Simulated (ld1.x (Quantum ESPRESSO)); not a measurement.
# Pseudopotential generation for osmium: RRKJ, PBE

Aim: build the potential from the settings below, then test how well it stands in for the atom: other configurations, scattering, ghost states and the plane-wave cutoff that it needs.

Program: ld1.x (Quantum ESPRESSO) 7.5. Reference atom: PBE, scalar-relativistic, spherical and spin-unpolarised. All values are calculated.

### Step 1. The atom and the settings

Typed settings, in words:

```json
{
  "element": "osmium (Os, Z = 76)",
  "type": "norm-conserving RRKJ (Kleinman–Bylander form)",
  "frozen core": "[Xe]",
  "valence charge": "22",
  "reference configuration": "4f13.5 5d6.5 6s2 6p0",
  "partial waves": "6p (bound, empty): rc 3.70 bohr; 5d (bound): rc 1.55 bohr; 4f (bound): rc 0.70 bohr; 6s (bound): rc 2.50 bohr",
  "local potential": "the s channel",
  "core correction": "Bessel-smoothed model core inside 0.35 bohr"
}
```

An earlier all-electron run gives the scale for the radii.

All-electron outer shells of the reference configuration (PBE, scalar-relativistic, ld1.x):

```csv
shell,level (eV),outermost node (bohr),outermost maximum (bohr)
5s,-93.55,0.51,0.91
4f,-56.94,–,0.40
5p,-52.29,0.55,1.02
5d,-6.77,0.60,1.33
6s,-6.18,1.20,2.45
6p,-1.24,1.42,3.51
```

### Step 2. The generation run

The input, Os.in:

```
 &input
   title='Os', zed=76., rel=1, dft='PBE', iswitch=3,
   config='[Xe] 4f13.5 5d6.5 6s2 6p0',
   nld=4, rlderiv=4.00, eminld=-6.0, emaxld=5.0, deld=0.02
 /
 &inputp
   pseudotype=2, tm=.false., lloc=0,
   nlcc=.true., new_core_ps=.true., rcore=0.35,
   file_pseudopw='Os.UPF', file_wfcaegen='ae.wfc', file_wfcncgen='nc.wfc', file_beta='beta', file_chi='chi'
 /
4
6P  2  1   0.00   0.00  3.70  3.70  0.0
5D  3  2   6.50   0.00  1.55  1.55  0.0
4F  4  3  13.50   0.00  0.70  0.70  0.0
6S  1  0   2.00   0.00  2.50  2.50  0.0
 &test
   configts(1)='4f13.5 5d6.5 6s2 6p0'
 /
```

Command:

```sh
$ ld1.x < Os.in > Os.out
```

The output, Os.out (without the banner and most projector matrices):

```text
     Program LD1 v.7.5
     --------------------------- All-electron run ----------------------------

     Os
     scalar relativistic calculation

     atomic number is 76.00
     dft =PBE   lsd =0 sic =0 latt =0  beta=0.20 tr2=1.0E-14
     Exchange-correlation= PBE
                           (   1   4   3   4   0   0   0)
     mesh =1275 r(mesh) =  98.91557 a.u. xmin = -7.00 dx = 0.01250
     1 Ry =  13.60569312 eV, c = 137.03599908

     n l     nl                  e(Ry)          e(Ha)          e(eV)
     1 0     1S 1( 2.00)     -5430.5332     -2715.2666    -73886.1684
     2 0     2S 1( 2.00)      -946.1208      -473.0604    -12872.6291
     2 1     2P 1( 6.00)      -823.7769      -411.8884    -11208.0551
     3 0     3S 1( 2.00)      -220.5602      -110.2801     -3000.8744
     3 1     3P 1( 6.00)      -184.6444       -92.3222     -2512.2145
     4 0     4S 1( 2.00)       -46.8706       -23.4353      -637.7067
     4 1     4P 1( 6.00)       -35.0778       -17.5389      -477.2572
     3 2     3D 1(10.00)      -144.5527       -72.2764     -1966.7403
     5 0     5S 1( 2.00)        -6.8757        -3.4378       -93.5486
     5 1     5P 1( 6.00)        -3.8429        -1.9215       -52.2855
     4 2     4D 1(10.00)       -20.4474       -10.2237      -278.2007
     4 3     4F 1(13.50)        -4.1848        -2.0924       -56.9364
     5 2     5D 1( 6.50)        -0.4974        -0.2487        -6.7670
     6 0     6S 1( 2.00)        -0.4539        -0.2270        -6.1762
     6 1     6P 1( 0.00)        -0.0915        -0.0458        -1.2451

     final scf error:  3.9E-15 reached in  31 iterations

     Etot =  -34505.952245 Ry,  -17252.976122 Ha, -469477.397157 eV

     Ekin =   38255.593729 Ry,   19127.796864 Ha,  520493.868515 eV
     Encl =  -85503.677256 Ry,  -42751.838628 Ha,-1163336.793633 eV
     Eh   =   13417.802664 Ry,    6708.901332 Ha,  182558.505430 eV
     Exc  =    -675.671382 Ry,    -337.835691 Ha,   -9192.977469 eV

     normalization and overlap integrals

     s(1S/1S) =  1.000000  <r> =   0.0177  <r2> =    0.0004  r(max) =   0.0110
     s(2S/2S) =  1.000000  <r> =   0.0749  <r2> =    0.0066  r(max) =   0.0636
     s(2P/2P) =  1.000000  <r> =   0.0673  <r2> =    0.0055  r(max) =   0.0520
     s(3S/3S) =  1.000000  <r> =   0.1939  <r2> =    0.0430  r(max) =   0.1794
     s(3P/3P) =  1.000000  <r> =   0.1945  <r2> =    0.0439  r(max) =   0.1772
     s(4S/4S) =  1.000000  <r> =   0.4314  <r2> =    0.2100  r(max) =   0.4042
     s(4P/4P) =  1.000000  <r> =   0.4588  <r2> =    0.2393  r(max) =   0.4250
     s(3D/3D) =  1.000000  <r> =   0.1762  <r2> =    0.0364  r(max) =   0.1450
     s(5S/5S) =  1.000000  <r> =   0.9992  <r2> =    1.1208  r(max) =   0.9110
     s(5P/5P) =  1.000000  <r> =   1.1587  <r2> =    1.5206  r(max) =   1.0195
     s(4D/4D) =  1.000000  <r> =   0.4877  <r2> =    0.2752  r(max) =   0.4357
     s(4F/4F) =  1.000000  <r> =   0.5498  <r2> =    0.3713  r(max) =   0.4042
     s(5D/5D) =  1.000000  <r> =   1.7704  <r2> =    3.7846  r(max) =   1.3255
     s(6S/6S) =  1.000000  <r> =   2.9579  <r2> =   10.0351  r(max) =   2.4455
     s(6P/6P) =  1.000000  <r> =   4.6869  <r2> =   26.1393  r(max) =   3.5140

     ------------------------ End of All-electron run ------------------------

     --------------------- Generating NC pseudopotential ---------------------

      Generating local pot.: lloc=0, matching radius rcloc =   2.5000

      Computing core charge for nlcc:

       r > 0.35 : true rho core
      Core charge pseudized with two Bessel functions
      Integrated core pseudo-charge :  30.38

      Wfc   6P  rcut= 3.741  Estimated cut-off energy=       12.45 Ry
      This function has    0 nodes for 0 < r <    3.741

      Wfc   5D  rcut= 1.559  Estimated cut-off energy=       95.26 Ry
      This function has    0 nodes for 0 < r <    1.559

      Wfc   4F  rcut= 0.701  Estimated cut-off energy=      604.07 Ry
      This function has    0 nodes for 0 < r <    0.701

     ------------------- End of pseudopotential generation -------------------

     [... the all-electron block is printed once more ...]


     Computing logarithmic derivative in   4.00697

       Warning: n=4, l=3 expected 0 nodes, found 1
       Setting wfc to zero for this iteration
       (This warning will only be printed once per wavefunction)

     Computing logarithmic derivative in   4.00697
     Computing the partial wave expansion
       no projector for channel:   0
     R is outside the sphere for l=    1 j= 0.00
     R is outside the sphere for l=    2 j= 0.00
     R is outside the sphere for l=    3 j= 0.00

     ---------------------- Testing the pseudopotential ----------------------

     Os
     scalar relativistic calculation

     atomic number is 76.00   valence charge is 22.00
     dft =PBE   lsd =0 sic =0 latt =0  beta=0.20 tr2=1.0E-14
     mesh =1275 r(mesh) =  98.91557 xmin = -7.00 dx = 0.01250

     n l     nl             e AE (Ry)        e PS (Ry)    De AE-PS (Ry)
     4 3     4F   1(13.50)       -4.18475       -4.18475       -0.00000
     3 2     5D   1( 6.50)       -0.49736       -0.49737        0.00000
     1 0     6S   1( 2.00)       -0.45394       -0.45394        0.00000
     2 1     6P   1( 0.00)       -0.09151       -0.09151        0.00000

     eps = 4.0E-15  iter = 19

     Etot =  -34505.952245 Ry,  -17252.976122 Ha, -469477.397157 eV
     Etotps =  -627.340933 Ry,    -313.670466 Ha,   -8535.408214 eV

     Ekin =     958.293111 Ry,     479.146555 Ha,   13038.241984 eV
     Encl =    -797.704474 Ry,    -398.852237 Ha,  -10853.322278 eV
     Ehrt =     462.782933 Ry,     231.391466 Ha,    6296.482562 eV
     Ecxc =    -187.752497 Ry,     -93.876249 Ha,   -2554.502860 eV
     (Ecc =    -109.877733 Ry,     -54.938866 Ha,   -1494.962716 eV)
     Epseu=   -1062.960005 Ry,    -531.480002 Ha,  -14462.307623 eV

     ---------------------- End of pseudopotential test ----------------------
```

Run time: 2.4 s. Hardware: 1 thread of Neoverse-V1, shared host. (Generation and the later configuration tests together.)

Partial waves on a coarse radial grid (AE all-electron, PS pseudo):

```tsv
r (bohr)	6p AE	6p PS
0.185	-0.0491	0.0010
0.370	0.1160	0.0046
0.555	-0.0194	0.0117
0.740	-0.1580	0.0239
0.925	-0.1939	0.0427
1.110	-0.1502	0.0692
1.295	-0.0662	0.1038
1.480	0.0303	0.1459
1.665	0.1239	0.1938
1.850	0.2076	0.2450
2.035	0.2789	0.2965
2.220	0.3378	0.3451
2.405	0.3849	0.3883
2.590	0.4215	0.4241
2.775	0.4490	0.4517
2.960	0.4685	0.4710
3.145	0.4813	0.4831
3.330	0.4884	0.4893
3.515	0.4909	0.4911
3.700	0.4895	0.4895
3.885	0.4850	0.4850
4.070	0.4780	0.4780
4.255	0.4691	0.4691
4.440	0.4586	0.4586
4.625	0.4470	0.4470
4.810	0.4345	0.4345
```

(Continued in part 2 of 2.)
